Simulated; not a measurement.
# CH₄B₂Cl−: an energy map over two coordinates

A grid of calculations on CH4B2Cl, SMILES BB([CH2-])Cl, charge −1, to see where the energy is lowest and how it rises around there.

Program: an electronic-structure code. Level of theory: RHF/def2-SVPD. These are calculated values, not measurements.

### Step 1. The starting structure

SMILES `BB([CH2-])Cl`, 8 atoms, charge -1, spin multiplicity 1.

Atoms are counted from 1 here; the program's logs count them from 0.

Bond lengths: B1–B2 1.665 Å, B1–H5 1.231 Å, B1–H6 1.233 Å, B2–C3 1.469 Å, B2–Cl4 1.917 Å, C3–H7 1.105 Å, C3–H8 1.106 Å. Angles: B2–B1–H5 126.6°, B2–B1–H6 119.5°, H5–B1–H6 113.9°, B1–B2–C3 123.3°, B1–B2–Cl4 119.2°, C3–B2–Cl4 117.5°, B2–C3–H7 120.0°, B2–C3–H8 126.0°, H7–C3–H8 114.0°.

Geometry (Å):

```xyz
8
CH4B2Cl
B    -0.32456    1.36836   -0.21791
B    -0.14344   -0.27879   -0.37888
C     0.49254   -1.12255    0.64133
Cl   -0.78402   -1.14059   -1.96709
H    -0.83972    2.13266   -1.03358
H     0.08298    1.92779    0.80283
H     0.87631   -0.66944    1.57367
H     0.63990   -2.21744    0.57962
```

This geometry comes from a loose relaxation at PBE in a small basis, which is not shown.

### Step 2. Relaxing the molecule

input.yaml

```yaml
crystal:
  periodic: [false, false, false]
  atoms:
    - { symbol: B, position_ang: [-0.324563, 1.368364, -0.21791] }
    - { symbol: B, position_ang: [-0.143438, -0.278789, -0.378881] }
    - { symbol: C, position_ang: [0.49254, -1.122554, 0.641334] }
    - { symbol: Cl, position_ang: [-0.784018, -1.140589, -1.967088] }
    - { symbol: H, position_ang: [-0.839722, 2.132664, -1.033579] }
    - { symbol: H, position_ang: [0.082976, 1.927787, 0.802835] }
    - { symbol: H, position_ang: [0.876312, -0.669442, 1.573669] }
    - { symbol: H, position_ang: [0.639902, -2.217442, 0.579619] }
total_charge: -1
basis:
  gaussian: { orbitals: def2-SVPD }
hamiltonian:
  xc: hf
output:
  forces: true
relax:
  f_tol: 0.003
  max_steps: 120
```

Started as:

```console
$ dft run input.yaml --threads 1 --pin off --max-ram 2560MiB --backend cpu --events-out ev --progress --plain --runs-dir out
```

What it wrote (excerpt; [...] marks lines left out):

```text
Warning: RAYON_NUM_THREADS=1 ignored (pool sized by the plan → 1); use --threads N
[...]
Functional definition: HF
[...]
1280 factors; integrals over basis functions are off by at most 3.4e-4 eV
[...]
mean field -14935.54259946 eV, -548.8710668557 hartree, gradient 2.3e-5 eV, S^2 0.000000; 0 other end points of the search recorded, 0 dependent functions left out
[...]
reference -14935.54259946 eV, -548.8710668557 hartree; 19, 19 occupied and 100, 100 virtual orbitals, 1280 factors
relax step   1: F+E_penalty+E_count = -14935.54259946 eV  Δ(F+E_penalty+E_count) = +0.000e0 eV  max|allowed force component| = 1.145e0 eV/Å  Δτ_max = 0.0000 Å  (37 SCF iters, accepted)
[...]
relax step   7: F+E_penalty+E_count = -14935.58724865 eV  Δ(F+E_penalty+E_count) = -1.928e-5 eV  max|allowed force component| = 8.139e-3 eV/Å  Δτ_max = 0.0059 Å  (29 SCF iters, accepted)
[...]
relax step   8: F+E_penalty+E_count = -14935.58725930 eV  Δ(F+E_penalty+E_count) = -1.065e-5 eV  max|allowed force component| = 2.196e-3 eV/Å  Δτ_max = 0.0020 Å  (28 SCF iters, accepted)
1280 factors; integrals over basis functions are off by at most 3.5e-4 eV
[...]
mean field -14935.58725930 eV, -548.8727080747 hartree, gradient 1.1e-5 eV, S^2 0.000000; 1 other end points of the search recorded, 0 dependent functions left out
[...]
reference -14935.58725930 eV, -548.8727080747 hartree; 19, 19 occupied and 100, 100 virtual orbitals, 1280 factors
Total energy: -14935.58725930 eV, -548.8727080747 hartree
Atom 0 at    -0.323242     1.383446    -0.210969 Å, force    -0.001615     0.000467     0.000026 eV/Å
Atom 1 at    -0.124753    -0.293919    -0.349579 Å, force     0.000263     0.000581    -0.001091 eV/Å
Atom 2 at     0.497004    -1.131607     0.647668 Å, force     0.000466    -0.000162     0.000435 eV/Å
Atom 3 at    -0.791121    -1.128823    -1.982175 Å, force    -0.000006    -0.001007     0.000102 eV/Å
Atom 4 at    -0.840288     2.112618    -1.033851 Å, force    -0.000039     0.000983    -0.000509 eV/Å
Atom 5 at     0.070689     1.961058     0.784888 Å, force     0.000811     0.000057     0.000153 eV/Å
Atom 6 at     0.878119    -0.694094     1.568110 Å, force     0.000094    -0.002196     0.000584 eV/Å
Atom 7 at     0.633581    -2.208681     0.575907 Å, force     0.000027     0.001277     0.000299 eV/Å
Dipole moment:    -0.057289    -0.012438    -0.121202 e Å
```

It took 24 s on 1 thread of Arm Neoverse V2, shared host; peak memory 0.24 GiB.

Relaxation path: (the energy doesn't fall at every step)

| step | energy from step 1 (eV) | largest force component (eV/Å) |
| --- | --- | --- |
| 1 | 0.0000 | 1.1445 |
| 2 | -0.0389 | 0.3555 |
| 3 | -0.0429 | 0.0958 |
| 4 | -0.0431 | 0.1063 |
| 5 | -0.0382 | 0.1511 |
| 6 | -0.0446 | 0.0077 |
| 7 | -0.0446 | 0.0081 |
| 8 | -0.0447 | 0.0022 |

Distances of close pairs at the start and the end, largest changes first:

| bond | before (Å) | after (Å) | change (Å) |
| --- | --- | --- | --- |
| B2–Cl4 | 1.917 | 1.951 | +0.034 |
| B1–B2 | 1.665 | 1.695 | +0.030 |
| B2–C3 | 1.469 | 1.443 | -0.026 |
| C3–H8 | 1.106 | 1.088 | -0.018 |
| C3–H7 | 1.105 | 1.088 | -0.017 |
| B1–H6 | 1.233 | 1.217 | -0.016 |
| B1–H5 | 1.231 | 1.215 | -0.016 |

### Step 3. Plan of the scan

- umbrella angle at C3 (between each of its bonds and their common axis; 90 is planar): 15 values from 66.0 to 114.0 °
- change of the bonds C3–B2, C3–H7, C3–H8, all alike: 15 values from −0.133 to 0.205 Å

Nothing else is relaxed (all other coordinates rigid). Energies count from the relaxed molecule at the same level. Points are written as (first, second).

Below, 3 of the grid's runs; all are launched alike.

### Step 4. Grid point (69.4°, −0.060 Å)

input.yaml

```yaml
crystal:
  periodic: [false, false, false]
  atoms:
    - { symbol: B, position_ang: [-0.967033, 1.144693, 0.293515] }
    - { symbol: B, position_ang: [-0.493535, -0.449041, -0.035087] }
    - { symbol: C, position_ang: [0.497004, -1.131607, 0.647668] }
    - { symbol: Cl, position_ang: [-1.425414, -1.364873, -1.483996] }
    - { symbol: H, position_ang: [-1.830992, 1.768586, -0.290005] }
    - { symbol: H, position_ang: [-0.423696, 1.767463, 1.186538] }
    - { symbol: H, position_ang: [0.512446, -0.795907, 1.619254] }
    - { symbol: H, position_ang: [0.296165, -2.135471, 0.741709] }
total_charge: -1
basis:
  gaussian: { orbitals: def2-SVPD }
hamiltonian:
  xc: hf
output:
  forces: true
```

Started as:

```console
$ dft run input.yaml --threads 1 --pin off --max-ram 2560MiB --backend cpu --events-out ev --progress --plain --runs-dir out
```

What it wrote (excerpt; [...] marks lines left out):

```text
Warning: RAYON_NUM_THREADS=1 ignored (pool sized by the plan → 1); use --threads N
[...]
Functional definition: HF
[...]
1161 factors; integrals over basis functions are off by at most 1.1e-3 eV
[...]
mean field -14934.52087533 eV, -548.8335191864 hartree, gradient 6.2e-5 eV, S^2 0.000000; 0 other end points of the search recorded, 0 dependent functions left out
[...]
reference -14934.52087533 eV, -548.8335191864 hartree; 19, 19 occupied and 100, 100 virtual orbitals, 1161 factors
Total energy: -14934.52087533 eV, -548.8335191864 hartree
Atom 0 at    -0.967033     1.144693     0.293515 Å, force    -0.148105     0.371024    -0.202424 eV/Å
Atom 1 at    -0.493535    -0.449041    -0.035087 Å, force    -1.795329     1.929064    -2.289018 eV/Å
Atom 2 at     0.497004    -1.131607     0.647668 Å, force     0.144370    -0.720013     0.594753 eV/Å
Atom 3 at    -1.425414    -1.364873    -1.483996 Å, force    -0.108456     0.064305    -0.156428 eV/Å
Atom 4 at    -1.830992     1.768586    -0.290005 Å, force    -0.041208     0.008754     0.057454 eV/Å
Atom 5 at    -0.423696     1.767463     1.186538 Å, force    -0.016305    -0.040897    -0.004178 eV/Å
Atom 6 at     0.512446    -0.795907     1.619254 Å, force     1.331485     1.588199     2.587444 eV/Å
Atom 7 at     0.296165    -2.135471     0.741709 Å, force     0.633548    -3.200436    -0.587603 eV/Å
Dipole moment:    -0.366364     0.040914    -0.038588 e Å
```

Run time: 2.1 s. Hardware: 1 thread of Arm Neoverse V2, shared host; peak memory 0.21 GiB.

That is 103 kJ/mol from the zero.

### Step 5. The run at (90.0°, 0.012 Å)

input.yaml

```yaml
crystal:
  periodic: [false, false, false]
  atoms:
    - { symbol: B, position_ang: [-0.328551, 1.390389, -0.219192] }
    - { symbol: B, position_ang: [-0.130006, -0.286967, -0.35783] }
    - { symbol: C, position_ang: [0.497004, -1.131607, 0.647668] }
    - { symbol: Cl, position_ang: [-0.796429, -1.121879, -1.9904] }
    - { symbol: H, position_ang: [-0.845668, 2.11955, -1.04204] }
    - { symbol: H, position_ang: [0.06541, 1.968006, 0.776649] }
    - { symbol: H, position_ang: [0.882259, -0.689279, 1.578292] }
    - { symbol: H, position_ang: [0.635024, -2.22057, 0.575147] }
total_charge: -1
basis:
  gaussian: { orbitals: def2-SVPD }
hamiltonian:
  xc: hf
output:
  forces: true
```

Started as:

```console
$ dft run input.yaml --threads 1 --pin off --max-ram 2560MiB --backend cpu --events-out ev --progress --plain --runs-dir out
```

What it wrote (excerpt; [...] marks lines left out):

```text
Warning: RAYON_NUM_THREADS=1 ignored (pool sized by the plan → 1); use --threads N
[...]
Functional definition: HF
[...]
1161 factors; integrals over basis functions are off by at most 1.2e-3 eV
[...]
mean field -14935.57894182 eV, -548.8724024128 hartree, gradient 3.4e-5 eV, S^2 0.000000; 0 other end points of the search recorded, 0 dependent functions left out
[...]
reference -14935.57894182 eV, -548.8724024128 hartree; 19, 19 occupied and 100, 100 virtual orbitals, 1161 factors
Total energy: -14935.57894182 eV, -548.8724024128 hartree
Atom 0 at    -0.328551     1.390389    -0.219192 Å, force     0.006285    -0.000152     0.015826 eV/Å
Atom 1 at    -0.130006    -0.286967    -0.357830 Å, force     0.203263    -0.299903     0.315344 eV/Å
Atom 2 at     0.497004    -1.131607     0.647668 Å, force    -0.022980     0.055831    -0.027759 eV/Å
Atom 3 at    -0.796429    -1.121879    -1.990400 Å, force     0.012810     0.005407     0.028329 eV/Å
Atom 4 at    -0.845668     2.119550    -1.042040 Å, force     0.000541    -0.005386    -0.001335 eV/Å
Atom 5 at     0.065410     1.968006     0.776649 Å, force    -0.000349    -0.002152    -0.002916 eV/Å
Atom 6 at     0.882259    -0.689279     1.578292 Å, force    -0.147679    -0.177232    -0.358653 eV/Å
Atom 7 at     0.635024    -2.220570     0.575147 Å, force    -0.051890     0.423586     0.031164 eV/Å
Dipole moment:    -0.062617    -0.008689    -0.130747 e Å
```

Wall time 2.1 s (1 thread of Arm Neoverse V2, shared host); peak memory 0.21 GiB.

Energy on the map's scale: 0.8 kJ/mol.

### Step 6. Grid point (96.9°, −0.060 Å)

input.yaml

```yaml
crystal:
  periodic: [false, false, false]
  atoms:
    - { symbol: B, position_ang: [-0.039548, 1.378618, -0.280368] }
    - { symbol: B, position_ang: [0.053066, -0.311031, -0.373505] }
    - { symbol: C, position_ang: [0.497004, -1.131607, 0.647668] }
    - { symbol: Cl, position_ang: [-0.511058, -1.134018, -2.05009] }
    - { symbol: H, position_ang: [-0.423064, 2.123218, -1.16051] }
    - { symbol: H, position_ang: [0.296901, 1.949642, 0.740064] }
    - { symbol: H, position_ang: [0.964238, -0.703725, 1.457311] }
    - { symbol: H, position_ang: [0.73486, -2.124428, 0.526611] }
total_charge: -1
basis:
  gaussian: { orbitals: def2-SVPD }
hamiltonian:
  xc: hf
output:
  forces: true
```

Started as:

```console
$ dft run input.yaml --threads 1 --pin off --max-ram 2560MiB --backend cpu --events-out ev --progress --plain --runs-dir out
```

What it wrote (excerpt; [...] marks lines left out):

```text
Warning: RAYON_NUM_THREADS=1 ignored (pool sized by the plan → 1); use --threads N
[...]
Functional definition: HF
[...]
1161 factors; integrals over basis functions are off by at most 9.5e-4 eV
[...]
mean field -14935.25346585 eV, -548.8604413915 hartree, gradient 4.4e-5 eV, S^2 0.000000; 0 other end points of the search recorded, 0 dependent functions left out
[...]
reference -14935.25346585 eV, -548.8604413915 hartree; 19, 19 occupied and 100, 100 virtual orbitals, 1161 factors
Total energy: -14935.25346585 eV, -548.8604413915 hartree
Atom 0 at    -0.039548     1.378618    -0.280368 Å, force    -0.105838     0.045076    -0.074954 eV/Å
Atom 1 at     0.053066    -0.311031    -0.373505 Å, force    -1.239716     1.826250    -2.004858 eV/Å
Atom 2 at     0.497004    -1.131607     0.647668 Å, force     0.465279    -0.297591     0.006499 eV/Å
Atom 3 at    -0.511058    -1.134018    -2.050090 Å, force    -0.075663    -0.021935    -0.142029 eV/Å
Atom 4 at    -0.423064     2.123218    -1.160510 Å, force     0.023659     0.034640    -0.004363 eV/Å
Atom 5 at     0.296901     1.949642     0.740064 Å, force     0.013997     0.005955     0.009083 eV/Å
Atom 6 at     0.964238    -0.703725     1.457311 Å, force     0.775551     1.099180     2.336892 eV/Å
Atom 7 at     0.734860    -2.124428     0.526611 Å, force     0.142732    -2.691575    -0.126270 eV/Å
Dipole moment:     0.039245    -0.002341    -0.125829 e Å
```

Wall time 1.9 s (1 thread of Arm Neoverse V2, shared host); peak memory 0.21 GiB.

That is 32 kJ/mol from the zero.

### Step 7. All points together

215 points were computed, 10 more follow by symmetry. Energies in kJ/mol, from the relaxed molecule at the same level:

| change of the bonds C3–B2, C3–H7, C3–H8, all alike (Å) ↓, umbrella angle at C3 (between each of its bonds and their common axis; 90 is planar) (°) → | 66.0 | 69.4 | 72.9 | 76.3 | 79.7 | 83.1 | 86.6 | 90.0 | 93.4 | 96.9 | 100.3 | 103.7 | 107.1 | 110.6 | 114.0 |
| --- | --- | --- | --- | --- | --- | --- | --- | --- | --- | --- | --- | --- | --- | --- | --- |
| 0.205 | 220 | 207 | 195 | 186 | 179 | 175 | 172 | 171 | 172 | 175 | 179 | 186 | 195 | 206 | 220 |
| 0.181 | 193 | 178 | 166 | 156 | 148 | 143 | 139 | 138 | 139 | 143 | 148 | 156 | 166 | 178 | 193 |
| 0.157 | 169 | 153 | 139 | 128 | 119 | 113 | 109 | 108 | 109 | 113 | 119 | 128 | 139 | 153 | 169 |
| 0.133 | 147 | 129 | 114 | 102 | 93 | 86 | 82 | 80 | 82 | 86 | 93 | 102 | 114 | 129 | 147 |
| 0.109 | 128 | 109 | 93 | 80 | 70 | 62 | 58 | 56 | 58 | 62 | 70 | 80 | 93 | 109 | 128 |
| 0.084 | 112 | 92 | 74 | 60 | 49 | 41 | 36 | 35 | 36 | 41 | 49 | 60 | 74 | 92 | 112 |
| 0.060 | 101 | 80 | 61 | 46 | 34 | 26 | 20 | 18 | 20 | 26 | 34 | 46 | 61 | 80 | 101 |
| 0.036 | 95 | 72 | 52 | 36 | 24 | 14 | 9 | 7 | 9 | 14 | 24 | 36 | 52 | 72 | 95 |
| 0.012 | 94 | 70 | 49 | 32 | 18 | 9 | 3 | 1 | 3 | 9 | 18 | 32 | 49 | 70 | 94 |
| −0.012 | 99 | 74 | 51 | 34 | 20 | 9 | 3 | 1 | 3 | 9 | 20 | 34 | 51 | 74 | 99 |
| −0.036 | 111 | 84 | 61 | 42 | 28 | 17 | 10 | 8 | 10 | 17 | 28 | 42 | 61 | 84 | 111 |
| −0.060 | 131 | 103 | 79 | 59 | 44 | 32 | 25 | 23 | 25 | 32 | 44 | 59 | 79 | 103 | 131 |
| −0.084 | 159 | 130 | 105 | 85 | 68 | 57 | 49 | 47 | 49 | 57 | 68 | 85 | 105 | 130 | 159 |
| −0.109 | 200 | 170 | 143 | 122 | 105 | 93 | 85 | 82 | 85 | 93 | 105 | 122 | 143 | 170 | 200 |
| −0.133 | 250 | 219 | 192 | 170 | 152 | 139 | 131 | 128 | 131 | 139 | 152 | 170 | 192 | 219 | 250 |

On the same grid, largest force on an atom (eV/Å):

```
change of the bonds C3–B2, C3–H7, C3–H8, all alike (Å) ↓, umbrella angle at C3 (between each of its bonds and their common axis; 90 is planar) (°) →  66.0  69.4  72.9  76.3  79.7  83.1  86.6  90.0  93.4  96.9  100.3  103.7  107.1  110.6  114.0
                                                                                                                                               0.205   6.5   5.8   5.0   4.8   4.9   5.0   5.1   5.1   5.1   5.0    4.9    4.8    5.0    5.8    6.5
                                                                                                                                               0.181   6.3   5.7   4.9   4.5   4.6   4.7   4.7   4.7   4.7   4.7    4.6    4.5    4.9    5.7    6.3
                                                                                                                                               0.157   6.1   5.5   4.8   4.1   4.2   4.3   4.4   4.4   4.4   4.3    4.2    4.1    4.8    5.5    6.1
                                                                                                                                               0.133   5.8   5.2   4.6   3.8   3.8   3.9   3.9   3.9   3.9   3.9    3.8    3.8    4.6    5.2    5.8
                                                                                                                                               0.109   5.5   4.9   4.3   3.6   3.3   3.4   3.4   3.4   3.4   3.4    3.3    3.6    4.3    4.9    5.5
                                                                                                                                               0.084   5.0   4.6   4.0   3.3   2.7   2.7   2.8   2.8   2.8   2.7    2.7    3.3    4.0    4.6    5.0
                                                                                                                                               0.060   4.5   4.1   3.6   3.0   2.4   2.1   2.1   2.1   2.1   2.1    2.4    3.0    3.6    4.1    4.5
                                                                                                                                               0.036   3.9   3.6   3.2   2.7   2.1   1.5   1.3   1.4   1.3   1.5    2.1    2.7    3.2    3.6    3.9
                                                                                                                                               0.012   3.2   3.0   2.7   2.3   1.8   1.2   0.6   0.5   0.6   1.2    1.8    2.3    2.6    3.0    3.2
                                                                                                                                              −0.012   2.4   2.3   2.1   1.8   1.4   1.0   0.5   0.5   0.5   1.0    1.4    1.8    2.1    2.3    2.4
                                                                                                                                              −0.036   2.6   2.3   2.1   2.0   1.8   1.7   1.7   1.6   1.7   1.7    1.8    2.0    2.1    2.3    2.6
                                                                                                                                              −0.060   3.6   3.5   3.3   3.2   3.1   3.0   2.9   2.9   2.9   3.0    3.1    3.2    3.3    3.5    3.6
                                                                                                                                              −0.084   5.0   4.9   4.7   4.6   4.5   4.4   4.3   4.3   4.3   4.4    4.5    4.6    4.7    4.9    5.0
                                                                                                                                              −0.109   6.6   6.5   6.4   6.3   6.1   6.1   6.0   6.0   6.0   6.1    6.1    6.3    6.4    6.5    6.6
                                                                                                                                              −0.133   8.4   8.3   8.2   8.0   7.9   7.8   7.8   7.8   7.8   7.9    7.9    8.0    8.2    8.3    8.4
```

### Step 8. Outcome

| quantity | value |
| --- | --- |
| lowest point | (90.0°, 0.012 Å), 0.8 kJ/mol |
| highest computed point | (114.0°, −0.133 Å), 249 kJ/mol above the lowest |
| largest force on an atom (eV/Å) | 0.5 at (90.0°, 0.012 Å) to 8.4 at (114.0°, −0.133 Å); 0.5 at the lowest point |
| time for the whole task | 8.4 min on 1 thread, shared host |

**Reading.** The lowest computed point is at (90.0°, 0.012 Å), 0.8 kJ/mol from the relaxed molecule at the same level. The grid is coarse, so the lowest point of the scanned range may lie between grid points; coordinates that were held can hide deeper minima. The grid shows no well of another kind. The highest computed point, (114.0°, −0.133 Å), lies 249 kJ/mol above the lowest. Round the minimum the two coordinates are nearly uncoupled.
